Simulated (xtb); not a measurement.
# GFN1-xTB run of C4H10N (SMILES C[CH]NCC)

Aim: the electronic atomisation energy of C4H10N at GFN1-xTB, from 4 runs. 

The calculation is run with xtb 6.7.1.

7 further runs of the same task are left out: 7 set aside as unsound or not needed.

## 1. The molecule

The species is C4H10N (15 atoms), meant as a doublet with charge 0. SMILES: `C[CH]NCC`. Geometry: relaxed at GFN2-xTB. This is one conformer, not always the lowest.

Bond lengths: C1–C2 1.485 Å, C2–N3 1.395 Å, N3–C4 1.447 Å, C4–C5 1.528 Å, C1–H6 1.100 Å, C1–H7 1.088 Å, C1–H8 1.091 Å, C2–H9 1.076 Å, N3–H10 1.011 Å, C4–H11 1.093 Å, C4–H12 1.101 Å, C5–H13 1.086 Å, C5–H14 1.087 Å, C5–H15 1.087 Å. Some angles: C1–C2–N3 118.0°, C2–N3–C4 119.2°, N3–C4–C5 110.7°, C1–C2–H9 118.9°, N3–C2–H9 115.2°, C2–C1–H6 112.8°, C2–C1–H7 110.0°, C2–C1–H8 110.7°, C2–N3–H10 112.7°, C4–N3–H10 114.8°.

## 2. Energy and gradient at GFN1-xTB

.CHRG reads:

```
0
```

.UHF reads:

```
1
```

input.xyz reads:

```xyz
15

C     -0.28773000     0.03797000     2.42691000
C     -0.56326000     0.12522000     0.97059000
N      0.26292000    -0.59086000     0.10419000
C     -0.03862000    -0.60010000    -1.31086000
C      0.49661000     0.66219000    -1.98622000
H      0.62801000     0.57104000     2.72048000
H     -1.11346000     0.47157000     2.98785000
H     -0.16731000    -1.00226000     2.73475000
H     -0.96241000     1.04089000     0.57019000
H      0.54271000    -1.48498000     0.48313000
H      0.43850000    -1.47472000    -1.75965000
H     -1.12237000    -0.67262000    -1.48828000
H      0.02170000     1.54544000    -1.56916000
H      1.56920000     0.74237000    -1.83006000
H      0.29551000     0.62884000    -3.05386000
```

Run with:

```
xtb input.xyz --json --grad --gfn 1 | tee input.out
```

Log:

```text
* xtb version 6.7.1
[...]
          :  # basis functions                  40          :
[...]
          :  # electrons                        31          :
[...]
          :  Hamiltonian                  GFN1-xTB          :
[...]
          :  net charge                          0          :
          :  unpaired electrons                  1          :
[...]
   *** convergence criteria satisfied after 9 iterations ***
[...]
         ::                     SUMMARY                     ::
         :::::::::::::::::::::::::::::::::::::::::::::::::::::
         :: total energy             -16.981179025937 Eh    ::
         :: gradient norm              0.016226309549 Eh/a0 ::
         :: HOMO-LUMO gap              4.264035225353 eV    ::
         ::.................................................::
         :: SCC energy               -17.200636144228 Eh    ::
         :: -> electrostatic           0.012047665638 Eh    ::
         :: repulsion energy           0.224025317408 Eh    ::
         :: dispersion energy         -0.004568199116 Eh    ::
         :: halogen bond corr.         0.000000000000 Eh    ::
         :: add. restraining           0.000000000000 Eh    ::
         :: total charge               0.000000000000 e     ::
         :::::::::::::::::::::::::::::::::::::::::::::::::::::
[...]
        16        1.0000           -0.2849884              -7.7549 (HOMO)
        17                         -0.1282880              -3.4909 (LUMO)
[...]
     #   Z sym  total        # sym  WBO       # sym  WBO       # sym  WBO
 ---------------------------------------------------------------------------
     1   6 C    3.997 --     2 C    1.049     7 H    0.984     8 H    0.981
                             6 H    0.960
     2   6 C    3.402 --     3 N    1.265     1 C    1.049     9 H    0.983
     3   7 N    3.234 --     2 C    1.265     4 C    0.970    10 H    0.933
     4   6 C    3.971 --     5 C    1.011    11 H    0.982    12 H    0.974
                             3 N    0.970
     5   6 C    3.996 --     4 C    1.011    15 H    0.988    14 H    0.987
                            13 H    0.986
     6   1 H    1.006 --     1 C    0.960
     7   1 H    1.013 --     1 C    0.984
     8   1 H    1.011 --     1 C    0.981
     9   1 H    1.006 --     2 C    0.983
    10   1 H    0.972 --     3 N    0.933
[...]
          | TOTAL ENERGY              -16.981179025937 Eh   |
          | GRADIENT NORM               0.016226309549 Eh/α |
          | HOMO-LUMO GAP               4.264035225353 eV   |
           -------------------------------------------------
[...]
```

Standard error:

```text
normal termination of xtb
```

Wall time 0.034 s (1 thread of Intel Xeon Platinum 8488C (Sapphire Rapids), shared host).

## 3. The C atom: the energy at GFN1-xTB

in.coord reads:

```
$coord angs
     0.0000000     0.0000000     0.0000000  C
$end
```

Run the same way, it converges to -1.73932 Eh (log not shown).

## 4. The H atom: a single-point energy at GFN1-xTB

mol.xyz reads:

```xyz
1
H
H      0.00000     0.00000     0.00000
```

Run the same way, it converges to -0.40143 Eh (log not shown).

## 5. The N atom: the energy at GFN1-xTB

start.xyz reads:

```xyz
1

N      0.000000     0.000000     0.000000
```

Run the same way, it converges to -2.89526 Eh (log not shown).

## 6. Summary of results

Level: GFN1-xTB.

```
                             quantity          value
               molecule: total energy   -16.98118 Eh
              molecule: dipole moment         1.37 D
molecule: HOMO energy (partly filled)       -7.75 eV
                molecule: LUMO energy       -3.49 eV
          molecule: dispersion energy  -11.99 kJ/mol
   molecule: largest force on an atom     0.422 eV/Å
                 C atom: total energy    -1.73932 Eh
                C atom: dipole moment         0.00 D
  C atom: HOMO energy (partly filled)      -10.05 eV
                  C atom: LUMO energy      -10.05 eV
                 H atom: total energy    -0.40143 Eh
                H atom: dipole moment         0.00 D
  H atom: HOMO energy (partly filled)      -10.92 eV
                 N atom: total energy    -2.89526 Eh
                N atom: dipole moment         0.00 D
  N atom: HOMO energy (partly filled)      -12.89 eV
        electronic atomisation energy      84.745 eV
```

**Reading.** The method runs without spin polarisation, so open shells lack the exchange term that lowers high spin: such energies come out too high. The largest force (molecule) is 0.42 eV/Å: the shape isn't a stationary point for this species at this level. Taking the molecule apart into free atoms costs 84.75 eV (8177 kJ/mol), before zero-point energy and without spin-orbit coupling. Tight-binding and semi-empirical models aren't fitted to free atoms, so this value can be far from the true one. Mulliken charges (molecule) run from -0.33 on N3 to +0.20 on H10.
